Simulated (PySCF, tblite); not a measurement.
# C6H15BClN: geometry, infrared bands and NMR shifts

Wanted: the infrared bands and NMR shifts of C6H15BClN (`C[C@@H]1CC[C@H]1[N@@H+](C)[BH2-]Cl`), by calculation.

Programs: tblite 0.8.0 and PySCF 2.14.0, with density-fitted response routines of our own. Each step states its level of theory. These are calculated values for one molecule in the gas phase, unless marked as measured. Atoms are numbered from 0 throughout.

## 1. Starting geometry

24 atoms, charge 0, multiplicity 1; geometry from: force field or distance geometry start.

Bonds of the start (Å): C0–C1 1.51, C1–C2 1.53, C2–C3 1.54, C3–C4 1.54, C4–N5 1.43, N5–C6 1.43, N5–B7 1.54, B7–Cl8 1.85, C4–C1 1.50, C0–H9 1.11, C0–H10 1.10, C0–H11 1.11, C1–H12 1.09, C2–H13 1.10, C2–H14 1.09, C3–H15 1.10, C3–H16 1.09, C4–H17 1.10, N5–H18 1.05, C6–H19 1.13, C6–H20 1.12, C6–H21 1.09, B7–H22 1.21, B7–H23 1.19.

## 2. Relaxing the molecule with GFN2-xTB

The job: settings as JSON, then the geometry in Å.

```
{"job": {"kind": "relax", "xc": "GFN2-xTB", "basis": "xTB"}, "charge": 0, "multiplicity": 1}
C      1.751600    -1.416800     0.469700
C      1.141500    -0.419400    -0.491200
C      2.038600     0.818900    -0.513400
C      0.728000     1.564500    -0.836000
C      0.083700     0.488300     0.062100
N     -1.279200     0.229900    -0.276800
C     -1.579000    -1.102700    -0.689900
B     -2.094500     0.562800     0.985600
Cl    -3.896500     0.208100     0.725500
H      2.710000    -1.009500     0.848900
H      1.987400    -2.328400    -0.097400
H      1.123500    -1.628200     1.355800
H      1.024000    -0.767900    -1.513000
H      2.368700     1.124700     0.488400
H      2.781200     0.847300    -1.310300
H      0.651700     2.577000    -0.418200
H      0.477100     1.409900    -1.886800
H      0.234600     0.723800     1.128300
H     -1.547600     0.906900    -1.031900
H     -1.758000    -1.798000     0.178200
H     -2.525000    -1.037100    -1.284300
H     -0.846200    -1.573600    -1.343100
H     -1.690000    -0.074500     1.926300
H     -1.897400     1.713600     1.197900
```

Started as:

```console
$ OMP_NUM_THREADS=1 python probes_run.py task.json out
```

The driver reads the jobs from task.json and runs them one after another.

The log of the run:

```text
step      E/eV     max force
  0    -794.65007    2.790
  1    -795.00718    1.186
  2    -795.19379    0.826
  3    -795.31735    0.701
  4    -795.41185    0.612
  5    -795.46190    0.454
  6    -795.50302    0.414
  7    -795.53535    0.321
  8    -795.55606    0.279
  9    -795.56873    0.221
 10    -795.57914    0.237
 11    -795.59083    0.243
 12    -795.60325    0.260
 13    -795.61348    0.197
 14    -795.62063    0.168
 15    -795.62661    0.181
 16    -795.63235    0.156
 17    -795.63831    0.178
 18    -795.64537    0.177
 19    -795.65431    0.220
 20    -795.66557    0.255
 21    -795.67828    0.285
 22    -795.68996    0.223
 23    -795.69998    0.217
 24    -795.70965    0.242
 25    -795.71952    0.219
 26    -795.72993    0.242
 27    -795.74062    0.219
 28    -795.75003    0.200
 29    -795.75744    0.226
 30    -795.76387    0.190
 31    -795.77032    0.173
 32    -795.77569    0.192
 33    -795.77939    0.190
 34    -795.78364    0.143
 35    -795.78711    0.134
 36    -795.78984    0.110
 37    -795.79344    0.170
 38    -795.79694    0.168
 39    -795.80023    0.128
 40    -795.80300    0.107
 41    -795.80537    0.102
 42    -795.80731    0.094
 43    -795.80886    0.076
 44    -795.81025    0.086
 45    -795.81174    0.110
 46    -795.81339    0.095
 47    -795.81523    0.105
 48    -795.81740    0.110
 49    -795.82017    0.138
 50    -795.82391    0.165
 51    -795.82838    0.136
 52    -795.83283    0.141
 53    -795.83658    0.152
 54    -795.84055    0.147
 55    -795.84447    0.155
 56    -795.84844    0.124
 57    -795.85134    0.132
 58    -795.85410    0.113
 59    -795.85671    0.109
 60    -795.86065    0.134
 61    -795.86497    0.156
 62    -795.87050    0.164
 63    -795.87628    0.193
 64    -795.87981    0.234
 65    -795.88538    0.261
 66    -795.89120    0.152
 67    -795.89734    0.123
 68    -795.90711    0.164
 69    -795.91410    0.164
 70    -795.92061    0.147
 71    -795.92427    0.236
 72    -795.93160    0.213
 73    -795.93817    0.210
 74    -795.94400    0.146
 75    -795.94721    0.128
 76    -795.95038    0.133
 77    -795.95433    0.144
 78    -795.95814    0.123
 79    -795.96087    0.126
 80    -795.96275    0.171
 81    -795.96427    0.104
 82    -795.96616    0.081
 83    -795.96759    0.088
 84    -795.96974    0.122
 85    -795.97179    0.110
 86    -795.97393    0.090
 87    -795.97596    0.101
 88    -795.97805    0.115
 89    -795.98006    0.092
 90    -795.98176    0.083
 91    -795.98313    0.090
 92    -795.98433    0.076
 93    -795.98575    0.094
 94    -795.98740    0.102
 95    -795.98908    0.079
 96    -795.99041    0.067
 97    -795.99150    0.069
 98    -795.99265    0.069
 99    -795.99412    0.076
100    -795.99604    0.129
101    -795.99860    0.141
102    -796.00203    0.154
103    -796.00605    0.160
104    -796.01004    0.128
105    -796.01403    0.137
106    -796.01702    0.117
107    -796.01923    0.100
108    -796.02087    0.088
109    -796.02253    0.117
110    -796.02395    0.085
111    -796.02492    0.064
112    -796.02563    0.056
113    -796.02621    0.060
114    -796.02674    0.065
115    -796.02717    0.043
116    -796.02747    0.031
117    -796.02766    0.026
118    -796.02784    0.024
119    -796.02807    0.026
120    -796.02827    0.025
121    -796.02843    0.026
122    -796.02855    0.024
123    -796.02869    0.022
124    -796.02883    0.028
125    -796.02899    0.036
126    -796.02917    0.037
127    -796.02939    0.027
128    -796.02961    0.026
129    -796.02978    0.030
130    -796.02989    0.028
131    -796.02998    0.020
132    -796.03006    0.017
133    -796.03014    0.016
134    -796.03019    0.013
135    -796.03024    0.014
136    -796.03027    0.018
137    -796.03031    0.020
138    -796.03035    0.017
139    -796.03038    0.013
140    -796.03041    0.012
141    -796.03044    0.013
142    -796.03048    0.016
143    -796.03052    0.017
144    -796.03056    0.014
145    -796.03060    0.012
146    -796.03064    0.014
147    -796.03071    0.018
148    -796.03078    0.017
149    -796.03087    0.018
150    -796.03095    0.017
151    -796.03102    0.021
152    -796.03109    0.020
153    -796.03115    0.016
154    -796.03122    0.016
155    -796.03129    0.017
156    -796.03136    0.017
157    -796.03142    0.015
158    -796.03148    0.013
159    -796.03154    0.013
160    -796.03159    0.012
161    -796.03163    0.012
162    -796.03165    0.009
```

Wall time 1.6 s (1 thread of Arm Neoverse V1, shared host); peak memory 0.18 GiB.

Step by step: (not every step is listed)

```
step  energy from step 0 (eV)  largest force (eV/Å)
   0                   0.0000                2.7901
   1                  -0.3571                1.1855
   2                  -0.5437                0.8259
   3                  -0.6673                0.7012
   4                  -0.7618                0.6117
   5                  -0.8118                0.4535
   6                  -0.8529                0.4139
   7                  -0.8853                0.3210
   8                  -0.9060                0.2794
  22                  -1.0399                0.2230
  36                  -1.1398                0.1103
  50                  -1.1738                0.1650
  64                  -1.2297                0.2339
  78                  -1.3081                0.1226
  92                  -1.3343                0.0761
 106                  -1.3669                0.1174
 120                  -1.3782                0.0255
 134                  -1.3801                0.0127
 148                  -1.3807                0.0173
 157                  -1.3813                0.0152
 158                  -1.3814                0.0128
 159                  -1.3815                0.0125
 160                  -1.3815                0.0124
 161                  -1.3816                0.0124
 162                  -1.3816                0.0094
```

Close pairs (by a distance rule), those that changed most:

| bond | before (Å) | after (Å) | change (Å) |
| --- | --- | --- | --- |
| N5–B7 | 1.539 | 1.632 | +0.093 |
| C1–C4 | 1.500 | 1.546 | +0.046 |
| C6–H19 | 1.127 | 1.088 | -0.038 |
| N5–C6 | 1.427 | 1.465 | +0.038 |
| C4–N5 | 1.428 | 1.463 | +0.035 |
| C6–H20 | 1.119 | 1.089 | -0.031 |
| N5–H18 | 1.049 | 1.021 | -0.028 |
| B7–H22 | 1.206 | 1.184 | -0.022 |

The next job starts from the end point, and lists it.

## 3. Infrared spectrum with GFN2-xTB

The job: settings as JSON, then the geometry in Å.

```
{"job": {"kind": "ir", "xc": "GFN2-xTB", "basis": "xTB"}, "charge": 0, "multiplicity": 1}
C      1.995193    -1.531156     0.130116
C      1.262479    -0.412123    -0.586950
C      1.998098     0.937202    -0.699991
C      0.729863     1.656534    -0.216885
C      0.131310     0.301772     0.188173
N     -1.247253     0.049080    -0.231166
C     -1.616211    -1.362641    -0.097481
B     -2.328668     1.011312     0.523533
Cl    -3.833182     0.831683    -0.531514
H      2.326666    -1.200040     1.111497
H      2.869246    -1.833598    -0.442308
H      1.354241    -2.400235     0.260386
H      0.919385    -0.756648    -1.565716
H      2.822970     1.018339     0.003520
H      2.350914     1.206829    -1.691984
H      0.854238     2.378889     0.584564
H      0.174890     2.125832    -1.025797
H      0.184561     0.122608     1.263960
H     -1.345440     0.301442    -1.215199
H     -1.511445    -1.659639     0.944086
H     -2.658551    -1.473241    -0.391234
H     -0.989926    -1.999144    -0.722294
H     -2.519176     0.579388     1.609490
H     -1.935935     2.127320     0.473679
```

The log of the run:

```text
mode    cm-1     km/mol
  1      52.3      3.84
  2      70.2      1.28
  3     100.9      0.44
  4     137.2      3.79
  5     193.8      0.51
  6     218.3      6.85
  7     232.8      1.09
  8     257.0      1.41
  9     284.0      2.55
 10     360.8      0.37
 11     384.2      1.21
 12     431.9      0.62
 13     485.7      7.71
 14     564.8      6.04
 15     660.4      1.04
 16     712.4     42.92
 17     817.9      1.86
 18     836.6     33.88
 19     846.6      7.38
 20     932.9      4.29
 21     938.6      6.05
 22     952.2      2.82
 23     980.6     24.76
 24    1020.7     52.65
 25    1034.7      1.27
 26    1048.4     59.36
 27    1084.1    186.27
 28    1087.6     11.11
 29    1094.3     19.98
 30    1132.4     16.49
 31    1149.5      1.10
 32    1158.1      4.35
 33    1176.0     10.76
 34    1184.2     35.85
 35    1204.1     14.97
 36    1218.6     71.30
 37    1230.5      3.16
 38    1246.7      2.95
 39    1248.5      0.04
 40    1256.5      5.24
 41    1298.9      9.83
 42    1331.0      5.09
 43    1358.4     49.31
 44    1401.9     15.67
 45    1414.4      7.63
 46    1470.3      4.91
 47    1472.4      2.39
 48    1476.1     12.74
 49    1486.2      1.79
 50    1495.3      4.58
 51    1500.2      3.01
 52    2518.2    101.25
 53    2524.6    135.78
 54    2950.9     25.73
 55    2972.1     20.74
 56    3009.3     29.44
 57    3016.3      2.90
 58    3030.4     35.59
 59    3031.0     14.92
 60    3034.6     43.07
 61    3035.5      6.28
 62    3037.8     23.76
 63    3041.1     28.89
 64    3041.2     29.77
 65    3043.4     33.09
 66    3292.5      7.37
```

It took 1.1 s on 1 thread of Arm Neoverse V1, shared host; peak memory 0.18 GiB.

Which atoms move in the most intense modes:

```
cm⁻¹  km/mol                         atoms
1021    52.6            H15 16 %, H20 14 %
1048    59.4            H23 34 %, H22 17 %
1084   186.3  H18 32 %, H22 18 %, H21 16 %
1219    71.3            H22 42 %, H23 41 %
1358    49.3   H18 35 %, H17 27 %, C4 16 %
2518   101.2            H22 68 %, H23 28 %
2525   135.8   H23 65 %, H22 25 %, B7 10 %
3035    43.1            H11 47 %, H20 22 %
```

(Continued in part 2 of 2.)
